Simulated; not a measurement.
# CsI: the cost of one run

Program: an electronic-structure code. Level of theory: DFT PBEsol, scalar-relativistic, plane waves, PAW. These are calculated values, not measurements.

## 1. The starting structure

Symmetry: Pmmn, No. 59, orthorhombic system. The conventional cell has a = 5.525 Å, b = 7.833 Å, c = 5.491 Å, α = 90.00°, β = 90.00°, γ = 90.00°. Cs (site symmetry mm2) has 6 I at 3.88 to 3.92 Å as nearest neighbours. Around I (site symmetry mm2) lie 6 Cs at 3.88 to 3.92 Å.

Coordinates:

```cif
data_structure
_symmetry_space_group_name_H-M 'P 1'
_symmetry_Int_Tables_number 1
_cell_length_a 5.5254
_cell_length_b 7.8331
_cell_length_c 5.4914
_cell_angle_alpha 90.000
_cell_angle_beta 90.000
_cell_angle_gamma 90.000
_cell_volume 237.67
loop_
_atom_site_label
_atom_site_type_symbol
_atom_site_fract_x
_atom_site_fract_y
_atom_site_fract_z
_atom_site_occupancy
Cs1 Cs 0.00000 0.00000 0.24182 1
Cs2 Cs 0.50000 0.50000 0.75818 1
I1 I 0.00000 0.50000 0.26235 1
I2 I 0.50000 0.00000 0.73765 1
```

The structure comes from the Materials Project (structure only).

## 2. A distortion of lower symmetry

Against the listed cell: strain xx, yy, zz, yz, xz, xy = -0.1, -7.0, +4.2, +2.2, +0.0, +0.0 %; atoms moved by 0.15 Å root mean square, at most 0.16 Å.

File input.yaml:

```yaml
crystal:
  lattice:
    - [5.5211653167, 0.0, 0.0]
    - [0.0, 7.287794497, 0.1701339185]
    - [0.0, 0.1192725269, 5.7194800933]
  atoms:
    - { symbol: Cs, position: [0.0182309682, 0.011188269, 0.2562223664] }
    - { symbol: Cs, position: [0.5182309682, 0.488811731, 0.7437776336] }
    - { symbol: I, position: [-0.0182309682, 0.5020691205, 0.2810095998] }
    - { symbol: I, position: [0.4817690318, -0.0020691205, 0.7189904002] }
basis:
  ecutwfc: 420
kpoints:
  mp_grid: { grid: [4, 4, 4] }
hamiltonian:
  xc: pbesol
scf:
  occupations: { method: gaussian, width: 0.02 }
output:
  forces: true
  stress: true
  eigenvalues: true
  populations: true
```

Command:

```sh
dft run input.yaml --threads 1 --pin off --max-ram 1331MiB --backend cpu --events-out ev --progress --plain --runs-dir out
```

**Question.** How long does this run take on 1 thread of an x86-64 CPU, shared host, and how much memory does it need?

About 46 s, with a peak of 0.5 GiB.
